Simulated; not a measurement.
# GaSe3: a trial structure relaxed

Aim: relax a trial structure of GaSe3 and see where it ends.

Method: DFT PBE, scalar-relativistic, plane waves, PAW.

2 further runs of the same task are left out: 1 that didn't finish, 1 set aside as unsound or not needed.

## Step 1: The starting structure

Symmetry: Pm-3m, No. 221, cubic system. Conventional cell: a = 4.073 Å, b = 4.073 Å, c = 4.073 Å, α = 90.00°, β = 90.00°, γ = 90.00°. Around Ga (site symmetry m-3m) lie 6 Se at 2.04 Å. Se (site symmetry 4/mmm) is surrounded by 2 Ga at 2.04 Å.

Coordinates:

```
CELL_PARAMETERS angstrom
4.07324 0.00000 0.00000
0.00000 4.07324 0.00000
0.00000 0.00000 4.07324
ATOMIC_POSITIONS crystal
Ga 0.50000 0.50000 0.50000
Se 0.00000 0.50000 0.50000
Se 0.50000 0.00000 0.50000
Se 0.50000 0.50000 0.00000
```

The cell is invented: random cell by space group and Wyckoff sites (Pm-3m, No. 221). Its size is a rough estimate.

## Step 2: The guess as it stands, on a coarse mesh

Input file input.yaml:

```yaml
crystal:
  lattice:
    - [4.07323997, 0.0, 0.0]
    - [0.0, 4.07323997, 0.0]
    - [0.0, 0.0, 4.07323997]
  atoms:
    - { symbol: Ga, position: [0.5, 0.5, 0.5] }
    - { symbol: Se, position: [0.0, 0.5, 0.5] }
    - { symbol: Se, position: [0.5, 0.0, 0.5] }
    - { symbol: Se, position: [0.5, 0.5, 0.0] }
basis:
  ecutwfc: 420
kpoints:
  mp_grid: { grid: [4, 4, 4] }
hamiltonian:
  xc: pbe
scf:
  occupations: { method: gaussian, width: 0.1 }
  lower_state_search: "off"
output:
  forces: true
  stress: true
  eigenvalues: true
```

Launch:

```console
$ dft run input.yaml --threads 1 --pin off --max-ram 2560MiB --backend cpu --events-out ev --progress --plain --runs-dir out
```

The log of the run (excerpt; [...] marks lines left out):

```text
[...]
SCF converged after 7 iterations
Free energy (F): -20177.776124 eV
[...]
E sigma→0 (E₀):  -20177.767347 eV
Entropy (-TS):   -0.017555 eV (-4.389 meV/atom)
Fermi energy:    13.778338 eV
[...]
--- Forces (eV/Å), atoms counted from 1 ---
  atom   1  Ga     0.00000000    -0.00000000     0.00000000
  atom   2  Se     0.00000000    -0.00000000     0.00000000
  atom   3  Se     0.00000000    -0.00000000    -0.00000000
  atom   4  Se     0.00000000     0.00000000     0.00000000
[...]
--- Stress (GPa, compression-positive) ---
      100.075511      -0.000000      -0.000000
        0.000000     100.075511       0.000000
        0.000000      -0.000000     100.075511
  P = ⅓ Tr σ = 100.0755 GPa (1000.755 kbar)
--- Band table (eV; the first three rows and the last of 10) ---
[...]
```

Run time: 4.4 s. Hardware: 1 thread of Intel Xeon at 2.50GHz (Skylake/Cascade Lake), shared host; peak memory 0.35 GiB.

The probe gives pressure 100.1 GPa, largest force 0.00 eV/Å, gap on this mesh none (metal). A cheap, loose relaxation comes first.

## Step 3: Coarse relaxation

input.yaml, as its differences from that of step 2:

```diff
@@ -23 +23,6 @@
   eigenvalues: true
+relax:
+  adjacent_minimum: "off"
+  f_tol: 0.04
+  max_steps: 70
+  cell: { stress_tol: 0.4 }
```

Launch:

```console
$ dft run input.yaml --threads 1 --pin off --max-ram 2560MiB --backend cpu --events-out ev --progress --plain --runs-dir out
```

The log of the run:

```text
Warning: RAYON_NUM_THREADS=1 ignored (pool sized by the plan → 1); use --threads N
Engine: dft, x86_64-unknown-linux-gnu
Pseudopotentials: kind: paw
Pseudopotential: Ga, paw, valence charge 13, recommended cutoff 420 eV (normal), Ga.paw
Pseudopotential: Se, paw, valence charge 16, recommended cutoff 420 eV (normal), Se.paw
Functional definition: PBE
  parameter kappa = 0.804
  parameter beta = 0.06672455060314922
  exchange = pbe_x(kappa = kappa, mu = beta*pi^2/3)
  correlation = pbe_c(beta = beta)
Crystal: 4 atoms, lattice volume = 67.580 Å³
Basis set: ecut = 420 eV, 1357 PW (Γ), exchange–correlation on 60×60×60 points (8 copies of the dense FFT grid, shifted against one another)
Bands: 37, of which v1, the nominal top of the filled ones, is band 31 counted from 1 (30 counted from 0)
Symmetry: 48 space group operations
Space group: Pm-3m (ITA 221), of the structure as read, at distance tolerance 4.1e-5 Å
k-points: 10 of 64
Non-local potential: Ga, projectors of the file, l = 0: 2, l = 1: 2, l = 2: 3, l = 3: 1
Non-local potential: Se, projectors of the file, l = 0: 2, l = 1: 2, l = 2: 3, l = 3: 1
PAW form: soft (Blöchl's): semilocal exchange-correlation on the pseudo side does not see the compensation charge
PAW one-centre angular grid: Ga, 590 points (default); XC on 64 Gauss nodes
PAW one-centre angular grid: Se, 590 points (default); XC on 64 Gauss nodes
Initial density: superposition of atomic densities (neutral atoms: chi_scale 0, normalization atom), corrected by the library's trained network
Initial wavefunctions: pseudopotential atomic-orbital guess
Functional: x = pbe(κ = 0.804, μ = 0.2195149727645171), c = pbe(β = 0.06672455060314922)
SCF iter   1: F=—  HF=-20177.776078 eV  |F-HF|=—  |Δ(HF+E_count)|=         —  Δρ=3.54e-3  dr2=7.99e-3  ethr=1.77e-3  ⟨swp⟩=6.4  Hψ=1574  notcnv=0  defer=1
preconditioner: auto → LDOS  [metal: Δε(μ)=0.097 eV  Ē_g=15.804 eV  σ=0.100 eV  W_gap=0.42  n_scr=26 (ndim 8)  ℏωp=25.1 eV  f_vac=0.108  D(μ)=3.36/eV (n_scr^D=26)  β→1.0]
SCF iter   2: F=—  HF=-20177.776221 eV  |F-HF|=—  |Δ(HF+E_count)|=   1.43e-4  Δρ=1.13e-3  dr2=4.63e-4  ethr=1.31e-5  ⟨swp⟩=2.4  Hψ=805  notcnv=0  defer=8
SCF iter   3: F=—  HF=-20177.776254 eV  |F-HF|=—  |Δ(HF+E_count)|=   3.28e-5  Δρ=4.41e-4  dr2=1.55e-4  ethr=7.59e-7  ⟨swp⟩=2.5  Hψ=705  notcnv=0  defer=8
SCF iter   4: F=—  HF=-20177.776144 eV  |F-HF|=—  |Δ(HF+E_count)|=   1.10e-4  Δρ=1.68e-4  dr2=2.07e-5  ethr=2.55e-7  ⟨swp⟩=2.0  Hψ=667  notcnv=0  defer=8
SCF iter   5: F=—  HF=-20177.776128 eV  |F-HF|=—  |Δ(HF+E_count)|=   1.64e-5  Δρ=1.23e-4  dr2=7.56e-6  ethr=3.40e-8  ⟨swp⟩=2.1  Hψ=669  notcnv=0  defer=8
SCF iter   6: F=—  HF=-20177.776124 eV  |F-HF|=—  |Δ(HF+E_count)|=   3.82e-6  Δρ=2.52e-5  dr2=4.68e-7  ethr=1.24e-8  ⟨swp⟩=2.0  Hψ=510  notcnv=0  defer=8
SCF iter   7: F=-20177.776124 eV  HF=-20177.776124 eV  |F-HF|=4.15e-9  |Δ(HF+E_count)|=   1.91e-7  Δρ=3.99e-6  dr2=1.52e-8  ethr=1.64e-10  ⟨swp⟩=10.3  Hψ=1809  notcnv=0
SCF 1 converged in 7 iterations: F = -20177.776124 eV  dr2 = 1.52e-8
relax step   1: F+E_penalty+E_count = -20177.77612436 eV  Δ(F+E_penalty+E_count) = +0.000e0 eV  max|allowed force component| = 2.248e-29 eV/Å  Δτ_max = 0.0000 Å  P = +100.076 GPa  Ω = 67.580 Å³  (7 SCF iters, dr2 threshold 1.00e-7 eV, accepted)
Crystal: 4 atoms, lattice volume = 77.954 Å³
Basis set: ecut = 420 eV, 1503 PW (Γ), exchange–correlation on 60×60×60 points (8 copies of the dense FFT grid, shifted against one another)
Initial density: handed on by an earlier stage of this run
Initial wavefunctions: those handed on with the density
iter 1 solved again at ethr=2.04e-4 eV; its pass at ethr=3.10e-3 eV (dr2=1.24e-1 eV) is discarded
SCF iter   1: F=—  HF=-20182.772804 eV  |F-HF|=—  |Δ(HF+E_count)|=         —  Δρ=9.94e-3  dr2=1.25e-1  ethr=2.04e-4  ⟨swp⟩=1.7  Hψ=2146  notcnv=0
preconditioner: auto → LDOS  [metal: Δε(μ)=0.083 eV  Ē_g=14.871 eV  σ=0.100 eV  W_gap=0.44  n_scr=26 (ndim 8)  ℏωp=23.4 eV  f_vac=0.143  D(μ)=4.12/eV (n_scr^D=32)  β→1.0]
SCF iter   2: F=—  HF=-20182.755923 eV  |F-HF|=—  |Δ(HF+E_count)|=   1.69e-2  Δρ=1.00e-2  dr2=8.04e-2  ethr=2.04e-4  ⟨swp⟩=3.7  Hψ=845  notcnv=0
SCF iter   3: F=—  HF=-20182.730272 eV  |F-HF|=—  |Δ(HF+E_count)|=   2.57e-2  Δρ=2.55e-3  dr2=4.59e-3  ethr=1.32e-4  ⟨swp⟩=2.1  Hψ=666  notcnv=0  defer=6
SCF iter   4: F=—  HF=-20182.727862 eV  |F-HF|=—  |Δ(HF+E_count)|=   2.41e-3  Δρ=4.92e-4  dr2=2.47e-4  ethr=7.52e-6  ⟨swp⟩=2.0  Hψ=641  notcnv=0  defer=6
SCF iter   5: F=—  HF=-20182.727817 eV  |F-HF|=—  |Δ(HF+E_count)|=   4.47e-5  Δρ=1.96e-4  dr2=2.98e-5  ethr=4.04e-7  ⟨swp⟩=2.0  Hψ=670  notcnv=0  defer=6
SCF iter   6: F=—  HF=-20182.727821 eV  |F-HF|=—  |Δ(HF+E_count)|=   3.78e-6  Δρ=8.58e-5  dr2=4.79e-6  ethr=4.89e-8  ⟨swp⟩=2.0  Hψ=671  notcnv=0  defer=6
SCF iter   7: F=—  HF=-20182.727823 eV  |F-HF|=—  |Δ(HF+E_count)|=   1.77e-6  Δρ=3.05e-5  dr2=6.18e-7  ethr=7.85e-9  ⟨swp⟩=2.0  Hψ=456  notcnv=0  defer=6
SCF iter   8: F=-20182.727823 eV  HF=-20182.727823 eV  |F-HF|=4.13e-8  |Δ(HF+E_count)|=   4.35e-8  Δρ=7.04e-6  dr2=2.39e-8  ethr=6.56e-10  ⟨swp⟩=9.8  Hψ=1904  notcnv=0
SCF 2 converged in 8 iterations: F = -20182.727823 eV  dr2 = 2.39e-8
relax step   2: F+E_penalty+E_count = -20182.72782276 eV  Δ(F+E_penalty+E_count) = -4.952e0 eV  max|allowed force component| = 2.769e-29 eV/Å  Δτ_max = 0.0000 Å  P = +57.261 GPa  Ω = 77.954 Å³  energy of the carried Pulay correction = -4.773e-3 eV  (8 SCF iters, dr2 threshold 4.00e-7 eV, accepted)
Crystal: 4 atoms, lattice volume = 89.337 Å³
Basis set: ecut = 420 eV, 1743 PW (Γ), exchange–correlation on 60×60×60 points (8 copies of the dense FFT grid, shifted against one another)
iter 1 solved again at ethr=7.43e-5 eV; its pass at ethr=3.10e-3 eV (dr2=4.53e-2 eV) is discarded
SCF iter   1: F=—  HF=-20185.771269 eV  |F-HF|=—  |Δ(HF+E_count)|=         —  Δρ=5.40e-3  dr2=4.53e-2  ethr=7.43e-5  ⟨swp⟩=1.3  Hψ=2478  notcnv=0
preconditioner: auto → LDOS  [metal: Δε(μ)=0.040 eV  Ē_g=14.192 eV  σ=0.100 eV  W_gap=0.21  n_scr=26 (ndim 8)  ℏωp=21.9 eV  f_vac=0.176  D(μ)=4.72/eV (n_scr^D=32)  β→1.0]
SCF iter   2: F=—  HF=-20185.760631 eV  |F-HF|=—  |Δ(HF+E_count)|=   1.06e-2  Δρ=3.21e-3  dr2=6.53e-3  ethr=7.43e-5  ⟨swp⟩=2.1  Hψ=735  notcnv=0
SCF iter   3: F=—  HF=-20185.760372 eV  |F-HF|=—  |Δ(HF+E_count)|=   2.59e-4  Δρ=6.33e-4  dr2=4.49e-4  ethr=1.07e-5  ⟨swp⟩=2.0  Hψ=678  notcnv=0
SCF iter   4: F=—  HF=-20185.760217 eV  |F-HF|=—  |Δ(HF+E_count)|=   1.55e-4  Δρ=2.73e-4  dr2=5.34e-5  ethr=7.37e-7  ⟨swp⟩=2.0  Hψ=678  notcnv=0
SCF iter   5: F=—  HF=-20185.760115 eV  |F-HF|=—  |Δ(HF+E_count)|=   1.02e-4  Δρ=5.73e-5  dr2=2.43e-6  ethr=8.75e-8  ⟨swp⟩=2.0  Hψ=526  notcnv=0
SCF iter   6: F=-20185.760118 eV  HF=-20185.760118 eV  |F-HF|=2.21e-7  |Δ(HF+E_count)|=   2.29e-6  Δρ=1.65e-5  dr2=1.58e-7  ethr=6.56e-10  ⟨swp⟩=8.2  Hψ=2033  notcnv=0
SCF 3 converged in 6 iterations: F = -20185.760118 eV  dr2 = 1.58e-7
relax step   3: F+E_penalty+E_count = -20185.76011783 eV  Δ(F+E_penalty+E_count) = -3.032e0 eV  max|allowed force component| = 7.330e-30 eV/Å  Δτ_max = 0.0000 Å  P = +30.670 GPa  Ω = 89.337 Å³  energy of the carried Pulay correction = -9.292e-3 eV  (6 SCF iters, dr2 threshold 4.00e-7 eV, accepted)
[... 11 lines left out ...]
relax step   4: F+E_penalty+E_count = -20187.39866723 eV  Δ(F+E_penalty+E_count) = -1.639e0 eV  max|allowed force component| = 2.321e-30 eV/Å  Δτ_max = 0.0000 Å  P = +13.704 GPa  Ω = 101.571 Å³  energy of the carried Pulay correction = -1.348e-2 eV  (6 SCF iters, dr2 threshold 4.00e-7 eV, accepted)
[... 11 lines left out ...]
relax step   5: F+E_penalty+E_count = -20187.99746563 eV  Δ(F+E_penalty+E_count) = -5.988e-1 eV  max|allowed force component| = 6.270e-30 eV/Å  Δτ_max = 0.0000 Å  P = +0.872 GPa  Ω = 115.461 Å³  energy of the carried Pulay correction = -1.759e-2 eV  (6 SCF iters, dr2 threshold 4.00e-7 eV, accepted)
[... 9 lines left out ...]
relax step   6: F+E_penalty+E_count = -20188.00012682 eV  Δ(F+E_penalty+E_count) = -2.661e-3 eV  max|allowed force component| = 5.489e-30 eV/Å  Δτ_max = 0.0000 Å  P = +0.006 GPa  Ω = 116.543 Å³  energy of the carried Pulay correction = -1.788e-2 eV  (5 SCF iters, dr2 threshold 4.00e-7 eV, accepted)
[... 12 lines left out ...]
relax step   7: F+E_penalty+E_count = -20188.31150130 eV  Δ(F+E_penalty+E_count) = -3.114e-1 eV  max|allowed force component| = 8.546e-30 eV/Å  Δτ_max = 0.0000 Å  P = +4.376 GPa  Ω = 116.543 Å³  stress off target by 4.38e0 GPa  SCF on the basis re-selected at this cell (its energy is not comparable with the rows above)  (7 SCF iters)
[... 11 lines left out ...]
relax step   8: F+E_penalty+E_count = -20188.41963094 eV  Δ(F+E_penalty+E_count) = -1.081e-1 eV  max|allowed force component| = 9.138e-30 eV/Å  Δτ_max = 0.0000 Å  P = +1.954 GPa  Ω = 122.147 Å³  energy of the carried Pulay correction = -7.747e-4 eV  (5 SCF iters, dr2 threshold 4.00e-7 eV, accepted)
[... 11 lines left out ...]
relax step   9: F+E_penalty+E_count = -20188.45220093 eV  Δ(F+E_penalty+E_count) = -3.257e-2 eV  max|allowed force component| = 2.616e-29 eV/Å  Δτ_max = 0.0000 Å  P = +0.277 GPa  Ω = 127.077 Å³  energy of the carried Pulay correction = -1.568e-3 eV  (6 SCF iters, dr2 threshold 4.00e-7 eV, accepted)
iter 1 solved again at ethr=1.27e-7 eV; its pass at ethr=3.10e-3 eV (dr2=7.76e-5 eV) is discarded
SCF iter   1: F=—  HF=-20188.420019 eV  |F-HF|=—  |Δ(HF+E_count)|=         —  Δρ=1.02e-3  dr2=4.61e-5  ethr=1.27e-7  ⟨swp⟩=2.9  Hψ=2240  notcnv=0
preconditioner: auto → LDOS  [insulator: Δε(μ)=0.195 eV  Ē_g=12.752 eV  σ=0.100 eV  W_gap=0.82  n_scr=26 (ndim 8)  ℏωp=18.3 eV  f_vac=0.237  D(μ)=2.47/eV (n_scr^D=18)  ε∞_Penn≈3.1  β→1.0]
SCF iter   2: F=—  HF=-20188.453338 eV  |F-HF|=—  |Δ(HF+E_count)|=   3.33e-2  Δρ=7.29e-5  dr2=1.57e-5  ethr=7.55e-8  ⟨swp⟩=3.9  Hψ=664  notcnv=0
SCF iter   3: F=—  HF=-20188.453257 eV  |F-HF|=—  |Δ(HF+E_count)|=   8.08e-5  Δρ=5.17e-5  dr2=2.77e-6  ethr=2.57e-8  ⟨swp⟩=2.0  Hψ=521  notcnv=0
SCF iter   4: F=—  HF=-20188.453353 eV  |F-HF|=—  |Δ(HF+E_count)|=   9.55e-5  Δρ=3.45e-5  dr2=1.20e-6  ethr=4.54e-9  ⟨swp⟩=2.2  Hψ=529  notcnv=0
SCF iter   5: F=—  HF=-20188.453355 eV  |F-HF|=—  |Δ(HF+E_count)|=   2.00e-6  Δρ=4.58e-6  dr2=1.60e-8  ethr=1.98e-9  ⟨swp⟩=2.0  Hψ=519  notcnv=0
SCF iter   6: F=-20188.453355 eV  HF=-20188.453355 eV  |F-HF|=1.22e-9  |Δ(HF+E_count)|=   1.34e-8  Δρ=7.12e-7  dr2=7.52e-10  ethr=4.20e-12  ⟨swp⟩=6.2  Hψ=1591  notcnv=0
SCF 10 converged in 6 iterations: F = -20188.453355 eV  dr2 = 7.52e-10
relax step  10: F+E_penalty+E_count = -20188.45335489 eV  Δ(F+E_penalty+E_count) = -1.154e-3 eV  max|allowed force component| = 1.459e-29 eV/Å  Δτ_max = 0.0000 Å  P = +0.264 GPa  Ω = 127.077 Å³  stress off target by 2.64e-1 GPa  SCF on the basis re-selected at this cell (its energy is not comparable with the rows above)  (6 SCF iters)
basis re-selected at this cell: Δ(F+E_penalty+E_count) = -1.154e-3 eV, ΔP = -0.013 GPa vs the last step (what re-selecting the basis moved, of the pressure what is left beyond the Pulay correction that the steps carried, after the strain that the cell walked since its last selection, with what the two solves' SCF thresholds leave and, on support functions, any second-order correction that the steps lacked; it is no measure of the basis error at this ecutwfc). This SCF's stress stands 2.64e-1 GPa from its target on what of the cell is left free (relax.cell.stress_tol is 4.00e-1 GPa) and its largest allowed force component is 1.46e-29 eV/Å (relax.f_tol is 4.00e-2 eV/Å): within both
SCF converged after 6 iterations
Free energy (F): -20188.453355 eV
Harris-Foulkes:  -20188.453355 eV  (|F-HF|=1.22e-9)
Internal energy: -20188.441002 eV  (E = F + TS)
E sigma→0 (E₀):  -20188.447179 eV
Entropy (-TS):   -0.012353 eV (-3.088 meV/atom)
Fermi energy:    4.087428 eV
--- Per-component energies (eV) ---
  E_band       = -1429.727972
  E_kinetic    = 465.640499
  E_local      = -11434.803051  (includes V_loc(G=0)·N_el)
  E_nonlocal   = -1358.520410
  E_hartree    = 5502.709431
  E_xc         = -376.926387
  E_vxc        = -346.094783  (∫ρ·V_xc dr)
  E_paw        = -7726.491768  (= ΣΔE_a)
  E_vpaw       = 238.631449  (= ΣTr[D̂ρ^β])
  E_aug_tail   = -0.001936  (compensation charges beyond the density's cutoff)
  E_ewald      = -5260.047379
  E_smearing   = -0.012353  (= −TS)
  E_closure    = -0.000000  (closes the sum)
  Σ components = -20188.453355   (vs F -20188.453355, Δ=0.00e0)
--- Forces (eV/Å), atoms counted from 1 ---
  atom   1  Ga     0.00000000     0.00000000     0.00000000
  atom   2  Se    -0.00000000     0.00000000    -0.00000000
  atom   3  Se    -0.00000000     0.00000000    -0.00000000
  atom   4  Se     0.00000000    -0.00000000     0.00000000
  max |Σ_I F_I| component: 1.74e-29 eV/Å
--- Stress (GPa, compression-positive) ---
        0.263889       0.000000      -0.000000
        0.000000       0.263889       0.000000
       -0.000000       0.000000       0.263889
  P = ⅓ Tr σ = 0.2639 GPa (2.639 kbar)
--- Band table (eV; the first three rows and the last of 10) ---
  k-point 0: bands = ["-43.3009", "-43.2996", "-43.2996", "-43.2818", "-43.2818", "-43.2818", "-43.2796", "-43.2796", "-43.2796", "-43.2472", "-43.2472", "-43.2472", "-43.2468", "-43.2468", "-43.2458", "-10.9552", "-10.9552", "-10.7067", "-10.7067", "-10.7067", "-9.5778", "-7.2241", "-7.2241", "-0.4277", "-0.4277", "-0.4277", "1.7702", "3.6417", "3.6417", "3.6417", "4.0077", "4.0077", "4.0077", "8.9994", "10.6919", "10.6919", "10.6919"]
  k-point 1: bands = ["-43.3007", "-43.2997", "-43.2996", "-43.2818", "-43.2815", "-43.2815", "-43.2799", "-43.2799", "-43.2796", "-43.2472", "-43.2472", "-43.2472", "-43.2468", "-43.2467", "-43.2459", "-10.9549", "-10.9207", "-10.7083", "-10.7083", "-10.7066", "-9.3742", "-7.6380", "-7.2156", "-0.7100", "-0.2854", "-0.2854", "2.2968", "3.3247", "3.3247", "3.4463", "3.8896", "3.8896", "4.5486", "9.8143", "10.8633", "11.4028", "11.6740"]
  k-point 2: bands = ["-43.3005", "-43.2999", "-43.2996", "-43.2818", "-43.2807", "-43.2807", "-43.2807", "-43.2807", "-43.2796", "-43.2472", "-43.2472", "-43.2472", "-43.2468", "-43.2465", "-43.2461", "-10.9545", "-10.8887", "-10.7099", "-10.7099", "-10.7066", "-8.9981", "-8.2119", "-7.2071", "-0.8469", "-0.1179", "-0.1179", "2.2776", "2.9223", "2.9223", "3.2685", "3.8774", "3.8774", "6.4922", "8.8438", "10.7367", "11.0758", "12.0440"]
  k-point 9: bands = ["-43.2999", "-43.2999", "-43.2999", "-43.2809", "-43.2809", "-43.2809", "-43.2806", "-43.2806", "-43.2806", "-43.2475", "-43.2471", "-43.2471", "-43.2465", "-43.2465", "-43.2465", "-10.8266", "-10.8266", "-10.7133", "-10.7133", "-10.7133", "-8.1448", "-8.1448", "-8.1448", "-4.2979", "1.3587", "1.3587", "1.3587", "3.7804", "3.7804", "4.9535", "4.9535", "4.9535", "7.8034", "7.8034", "7.8034", "9.1060", "10.3904"]
--- Relaxed structure (8 steps of the walk, 8 accepted, 2 SCFs on fresh bases) ---
  F+E_penalty+E_count = -20188.45335489 eV   max|allowed force component| = 1.459e-29 eV/Å   (the final SCF, on the basis selected at the relaxed cell)
  cell:  # Å, volume = 127.0773 Å³
    - [5.027544842967613, 6.166988176089962e-33, 1.2839532962581566e-33]
    - [-4.618219512478559e-33, 5.027544842967613, -1.2839532962581572e-34]
    - [2.5679065925163105e-34, -1.2839532962581572e-34, 5.027544842967613]
  atoms:
    - { symbol: Ga, position: [0.5, 0.5, 0.5] }
    - { symbol: Se, position: [3.478465630890626e-36, 0.5, 0.5] }
    - { symbol: Se, position: [0.5, -1.0774008583297063e-37, 0.5] }
    - { symbol: Se, position: [0.5, 0.5, 2.7704593519582024e-37] }
```

Wall time 50 s (1 thread of Intel Xeon at 2.50GHz (Skylake/Cascade Lake), shared host); peak memory 0.43 GiB.

Relaxation path:

| step | E - E(step 1) (eV/cell) | largest force component (eV/Å) | pressure (GPa) | volume (Å³) |
| --- | --- | --- | --- | --- |
| 1 | 0.0000 | 0.0000 | 100.08 | 67.58 |
| 2 | -4.9517 | 0.0000 | 57.26 | 77.95 |
| 3 | -7.9840 | 0.0000 | 30.67 | 89.34 |
| 4 | -9.6225 | 0.0000 | 13.70 | 101.57 |
| 5 | -10.2213 | 0.0000 | 0.87 | 115.46 |
| 6 | -10.2240 | 0.0000 | 0.01 | 116.54 |
| 7 | -10.5354 | 0.0000 | 4.38 | 116.54 |
| 8 | -10.6435 | 0.0000 | 1.95 | 122.15 |
| 9 | -10.6761 | 0.0000 | 0.28 | 127.08 |
| 10 | -10.6772 | 0.0000 | 0.26 | 127.08 |

Step 1 is the start. Steps 7, 10 each repeat the geometry before them on a plane-wave basis chosen anew, so the energy can jump there without any move.

|  | before | after | change |
| --- | --- | --- | --- |
| a (Å) | 4.073 | 5.028 | +23.4 % |
| b (Å) | 4.073 | 5.028 | +23.4 % |
| c (Å) | 4.073 | 5.028 | +23.4 % |
| volume (Å³/atom) | 16.90 | 31.77 | +88.0 % |
| shortest distance (Å) | 2.037 | 2.514 | +23.4 % |
| space group (0.01 Å) | Pm-3m | Pm-3m | same |

The run keeps the 48 symmetry operations of the start, so it could not have lowered the symmetry.

(Continued in part 2 of 4.)
